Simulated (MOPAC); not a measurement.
**A workflow on C2H6BFO (SMILES OCBCF)**

We compute a structure relaxation (singlet C2H6BFO, AM1), then vibrational wavenumbers (singlet C2H6BFO, AM1), then the charge distribution (singlet C2H6BFO, AM1), then the excited states (singlet C2H6BFO, INDO/S(20 orbitals)), then a single-point energy (doublet C2H6BFO+, AM1), then a structure relaxation (doublet C2H6BFO+, AM1) of C2H6BFO. 

The calculation is run with MOPAC 23.2.5.

9 further runs of the same task are left out: 4 that didn't finish, 5 set aside as unsound or not needed.

## 1. Starting point

C2H6BFO: 11 atoms, total charge 0, spin state singlet. SMILES: `OCBCF`. All atoms were displaced at random from a relaxed shape. The run starts from this shape.

Bond lengths: O1–C2 1.420 Å, C2–B3 1.574 Å, B3–C4 1.551 Å, C4–F5 1.374 Å, O1–H6 0.997 Å, C2–H7 1.154 Å, C2–H8 1.010 Å, B3–H9 1.162 Å, C4–H10 1.054 Å, C4–H11 1.180 Å. Some angles: O1–C2–B3 119.6°, C2–B3–C4 120.5°, B3–C4–F5 120.3°, O1–C2–H7 106.5°, O1–C2–H8 103.3°, B3–C2–H7 107.2°, B3–C2–H8 110.7°, C2–O1–H6 107.6°, C2–B3–H9 117.4°, C4–B3–H9 121.9°.

## 2. A structure relaxation at AM1 (run 1)

The input, input.mop:

```
AM1 GRADIENTS CYCLES=300 GNORM=0.05 CHARGE=0 AUX(PRECISION=6) T=10M THREADS=1
C2H6BFO

O     -1.724945 +1    -0.237794 +1     0.772980 +1
C     -0.383065 +1    -0.433547 +1     1.194256 +1
B      0.795817 +1    -0.146274 +1     0.191180 +1
C      0.500549 +1     0.252193 +1    -1.278561 +1
F      1.533011 +1     0.504489 +1    -2.148723 +1
H     -1.784151 +1     0.670290 +1     0.365156 +1
H     -0.224192 +1     0.247960 +1     2.111998 +1
H     -0.371949 +1    -1.398721 +1     1.492630 +1
H      1.879418 +1    -0.310317 +1     0.578107 +1
H     -0.151653 +1    -0.426678 +1    -1.752025 +1
H     -0.058574 +1     1.285143 +1    -1.396373 +1
```

Launch:

```bash
$ mopac input.mop
```

input.out:

```text
MOPAC v23.2.5
AM1 CALCULATION RESULTS
[...]
 *  GNORM      - EXIT WHEN GRADIENT NORM DROPS BELOW 0.050
[...]
           Empirical Formula: C2 H6 O B F  =    11 atoms
      MOLECULAR POINT GROUP   :   C1
[...]
 CYCLE:     1 TIME:   0.008 TIME LEFT: 10.00M  GRAD.:   208.044 HEAT: -84.70917
[...]
 CYCLE:    65 TIME:   0.008 TIME LEFT: 10.00M  GRAD.:     0.041 HEAT: -101.1031
[...]
     SCF FIELD WAS ACHIEVED
[...]
          FINAL HEAT OF FORMATION =       -101.10310 KCAL/MOL =    -423.01537 KJ/MOL
          COSMO AREA              =        112.88 SQUARE ANGSTROMS
          COSMO VOLUME            =         97.96 CUBIC ANGSTROMS
          GRADIENT NORM           =          0.04104          =       0.01237 PER ATOM
          IONIZATION POTENTIAL    =         10.758992 EV
          HOMO LUMO ENERGIES (EV) =        -10.759  0.953
          NO. OF FILLED LEVELS    =         15
          MOLECULAR WEIGHT        =         75.8772         POINT GROUP:  C1
[...]
                             CARTESIAN COORDINATES
   1    O       -1.671995555    -0.255211459     0.678556759
   2    C       -0.362387055    -0.379361355     1.188574959
   3    B        0.770970575    -0.164314416     0.166167267
   4    C        0.432997370     0.310733481    -1.268534796
   5    F        1.537634575     0.461200156    -2.076041395
   6    H       -1.759466383     0.639936539     0.330298978
   7    H       -0.186092727     0.328067525     2.037516869
   8    H       -0.284939072    -1.437224816     1.549048297
   9    H        1.897406367    -0.367766918     0.492064989
  10    H       -0.259457073    -0.457536999    -1.702612405
  11    H       -0.106405561     1.289481244    -1.179259871
           Empirical Formula: C2 H6 O B F  =    11 atoms
[...]
              NET ATOMIC CHARGES AND DIPOLE CONTRIBUTIONS
  ATOM NO.   TYPE          CHARGE      No. of ELECS.   s-Pop       p-Pop
    1          O          -0.317643        6.3176     1.87097     4.44667
    2          C          -0.161401        4.1614     1.24548     2.91592
    3          B           0.209107        2.7909     1.24379     1.54710
    4          C          -0.131169        4.1312     1.23804     2.89313
    5          F          -0.168584        7.1686     1.92186     5.24672
    6          H           0.192678        0.8073     0.80732
    7          H           0.085228        0.9148     0.91477
    8          H           0.127559        0.8724     0.87244
    9          H          -0.031181        1.0312     1.03118
   10          H           0.107733        0.8923     0.89227
   11          H           0.087672        0.9123     0.91233
 DIPOLE           X         Y         Z       TOTAL
 POINT-CHG.    -0.254     0.157     1.328     1.361
 HYBRID        -0.109     0.610    -0.191     0.648
 SUM           -0.363     0.766     1.137     1.418
[...]
 * JOB ENDED NORMALLY *
[...]
```

Wall time 0.18 s (1 thread of Intel Xeon Platinum 8488C (Sapphire Rapids), shared host).

The path in brief:

| step | energy from the first frame kept (eV) | largest force (eV/Å) |
| --- | --- | --- |
| 0 | 0.0000 | 5.0228 |
| 3 | -0.6124 | 1.0821 |
| 6 | -0.6812 | 0.6375 |
| 9 | -0.6963 | 0.6727 |
| 12 | -0.7067 | 0.1315 |
| 15 | -0.7084 | 0.0823 |
| 18 | -0.7096 | 0.0562 |
| 21 | -0.7102 | 0.0404 |
| 24 | -0.7104 | 0.0120 |
| 27 | -0.7105 | 0.0101 |
| 30 | -0.7106 | 0.0159 |
| 33 | -0.7107 | 0.0042 |
| 36 | -0.7108 | 0.0112 |
| 39 | -0.7108 | 0.0099 |
| 42 | -0.7108 | 0.0023 |
| 45 | -0.7108 | 0.0032 |
| 48 | -0.7109 | 0.0026 |
| 51 | -0.7109 | 0.0113 |
| 54 | -0.7109 | 0.0021 |
| 57 | -0.7107 | 0.0518 |
| 60 | -0.7109 | 0.0038 |
| 63 | -0.7109 | 0.0098 |
| 64 | -0.7109 | 0.0008 |

After the run. Bond lengths: O1–C2 1.411 Å, C2–B3 1.541 Å, B3–C4 1.549 Å, C4–F5 1.377 Å, O1–H6 0.964 Å, C2–H7 1.119 Å, C2–H8 1.120 Å, B3–H9 1.190 Å, C4–H10 1.122 Å, C4–H11 1.121 Å. Some angles: O1–C2–B3 115.5°, C2–B3–C4 119.8°, B3–C4–F5 113.7°, O1–C2–H7 111.4°, O1–C2–H8 105.3°, B3–C2–H7 107.4°, B3–C2–H8 107.1°, C2–O1–H6 107.2°, C2–B3–H9 119.4°, C4–B3–H9 120.8°.

## 3. Vibrational wavenumbers at AM1 (run 2)

The input, calc.mop:

```
am1 force singlet thermo(100,1000,300) precise aux(precision=6) threads=1
C2H6BFO frequencies

O -1.671996 1 -0.255211 1 0.678557 1
C -0.362387 1 -0.379361 1 1.188575 1
B 0.770971 1 -0.164314 1 0.166167 1
C 0.432997 1 0.310733 1 -1.268535 1
F 1.537635 1 0.461200 1 -2.076041 1
H -1.759466 1 0.639937 1 0.330299 1
H -0.186093 1 0.328068 1 2.037517 1
H -0.284939 1 -1.437225 1 1.549048 1
H 1.897406 1 -0.367767 1 0.492065 1
H -0.259457 1 -0.457537 1 -1.702612 1
H -0.106406 1 1.289481 1 -1.179260 1
```

Launch:

```bash
$ mopac calc.mop
```

calc.out:

```text
MOPAC v23.2.5
AM1 CALCULATION RESULTS
[...]
           Empirical Formula: C2 H6 O B F  =    11 atoms
      MOLECULAR POINT GROUP   :   C1
[...]
 DIPOLE           X         Y         Z       TOTAL
 POINT-CHG.     0.231    -1.268     0.436     1.361
 HYBRID        -0.224     0.253     0.554     0.648
 SUM            0.007    -1.015     0.990     1.418
          GRADIENT NORM =   0.11340
[...]
          ZERO POINT ENERGY      55.017 KCAL/MOL
[...]
 FREQUENCY            74.65         C  4 -- F  5         +27.1% (820.4%)      0.0%
[...]
 FREQUENCY           125.20         C  2 -- B  3         +24.6% (390.4%)      0.0%
[...]
 FREQUENCY          3069.25         C  4 -- H 11         +50.4% ( 70.1%)     97.2%
[...]
 FREQUENCY          3102.42         C  2 -- H  8         +68.3% ( 81.7%)     98.5%
[...]
 FREQUENCY          3273.87         B  3 -- H  9         +97.4% ( 99.9%)    100.0%
[...]
 FREQUENCY          3495.11         O  1 -- H  6         +99.5% ( 99.9%)    100.0%
[...]
   TEMP. (K)   PARTITION FUNCTION   H.O.F.    ENTHALPY  HEAT CAPACITY ENTROPY
                                   KCAL/MOL   CAL/MOLE    CAL/K/MOL  CAL/K/MOL
 298.00  VIB.     0.2828D+02                  2274.3719    14.6395    14.2735
         ROT.     0.1043D+06                   888.2803     2.9808    25.9435
         INT.     0.2950D+07                  3162.6522    17.6204    40.2169
         TRA.     0.6390D+27                  1480.4672     4.9680    38.8929
         TOT.                     -101.103    4643.1194    22.5884    79.1098
 100.00  VIB.     0.2066D+01                   254.7053     5.7044     3.9890
         ROT.     0.2028D+05                   298.0806     2.9808    22.6886
[...]
           FORCE CONSTANT IN CARTESIAN COORDINATES (Millidynes/A)
    ATOM   CHEMICAL       X               Y               Z
   NUMBER   SYMBOL  FORCE CONSTANT  FORCE CONSTANT  FORCE CONSTANT
      1       O        9.082352        2.323687        6.016256
      2       C       10.161271        9.087724        7.838232
      3       B        9.967655       10.712504        2.584279
      4       C        8.826108       11.569456        7.383882
      5       F        3.277635        7.368364        0.739791
      6       H        1.734820        1.578390        4.689861
      7       H        1.518096        1.710885        3.411849
      8       H        1.302611        1.486878        3.962840
      9       H        5.771144        0.601681        0.312347
     10       H        2.571442        0.783772        3.193988
[...]
 * JOB ENDED NORMALLY *
[...]
```

Wall time 0.28 s (1 thread of Intel Xeon Platinum 8488C (Sapphire Rapids), shared host).

## 4. Energy and one-electron properties at AM1 (run 3)

The input, input.mop:

```
AM1 DISP PI PL 1SCF THREADS=1 AUX(PRECISION=6)

OCBCF
O     -1.671996 +1    -0.255211 +1     0.678557 +1
C     -0.362387 +1    -0.379361 +1     1.188575 +1
B      0.770971 +1    -0.164314 +1     0.166167 +1
C      0.432997 +1     0.310733 +1    -1.268535 +1
F      1.537635 +1     0.461200 +1    -2.076041 +1
H     -1.759466 +1     0.639937 +1     0.330299 +1
H     -0.186093 +1     0.328068 +1     2.037517 +1
H     -0.284939 +1    -1.437225 +1     1.549048 +1
H      1.897406 +1    -0.367767 +1     0.492065 +1
H     -0.259457 +1    -0.457537 +1    -1.702612 +1
H     -0.106406 +1     1.289481 +1    -1.179260 +1
```

Launch:

```bash
$ mopac input.mop
```

input.out:

```text
MOPAC v23.2.5
AM1 CALCULATION RESULTS
[...]
           Empirical Formula: C2 H6 O B F  =    11 atoms
      MOLECULAR POINT GROUP   :   C1
[...]
     SCF FIELD WAS ACHIEVED
[...]
                              SUM =       -101.10310 KCAL/MOL = FINAL HEAT OF FORMATION
          TOTAL ENERGY            =      -1214.16527 EV
          ELECTRONIC ENERGY       =      -3396.60722 EV
          CORE-CORE REPULSION     =       2182.44195 EV
          COSMO AREA              =        112.88 SQUARE ANGSTROMS
          COSMO VOLUME            =         97.96 CUBIC ANGSTROMS
          IONIZATION POTENTIAL    =         10.759008 EV
          HOMO LUMO ENERGIES (EV) =        -10.759  0.953
          NO. OF FILLED LEVELS    =         15
          MOLECULAR WEIGHT        =         75.8772         POINT GROUP:  C1
[...]
                             CARTESIAN COORDINATES
   1    O       -1.671996000    -0.255211000     0.678557000
   2    C       -0.362387000    -0.379361000     1.188575000
   3    B        0.770971000    -0.164314000     0.166167000
   4    C        0.432997000     0.310733000    -1.268535000
   5    F        1.537635000     0.461200000    -2.076041000
   6    H       -1.759466000     0.639937000     0.330299000
   7    H       -0.186093000     0.328068000     2.037517000
   8    H       -0.284939000    -1.437225000     1.549048000
   9    H        1.897406000    -0.367767000     0.492065000
  10    H       -0.259457000    -0.457537000    -1.702612000
  11    H       -0.106406000     1.289481000    -1.179260000
           Empirical Formula: C2 H6 O B F  =    11 atoms
[...]
              NET ATOMIC CHARGES AND DIPOLE CONTRIBUTIONS
  ATOM NO.   TYPE          CHARGE      No. of ELECS.   s-Pop       p-Pop
    1          O          -0.317633        6.3176     1.87097     4.44666
    2          C          -0.161421        4.1614     1.24549     2.91594
    3          B           0.209172        2.7908     1.24379     1.54704
    4          C          -0.131202        4.1312     1.23805     2.89316
    5          F          -0.168584        7.1686     1.92186     5.24672
    6          H           0.192676        0.8073     0.80732
    7          H           0.085224        0.9148     0.91478
    8          H           0.127562        0.8724     0.87244
    9          H          -0.031188        1.0312     1.03119
   10          H           0.107728        0.8923     0.89227
   11          H           0.087666        0.9123     0.91233
 DIPOLE           X         Y         Z       TOTAL
 POINT-CHG.    -0.254     0.156     1.328     1.361
 HYBRID        -0.109     0.610    -0.191     0.648
 SUM           -0.363     0.766     1.137     1.418
[...]
 * JOB ENDED NORMALLY *
[...]
```

It took 0.06 s on 1 thread of Intel Xeon Platinum 8488C (Sapphire Rapids), shared host.

Atomic charges (e):

```csv
atom,program's own
O1,-0.318
C2,-0.161
B3,+0.209
C4,-0.131
F5,-0.169
H6,+0.193
H7,+0.085
H8,+0.128
H9,-0.031
H10,+0.108
H11,+0.088
```

[end of part 1 of 2]
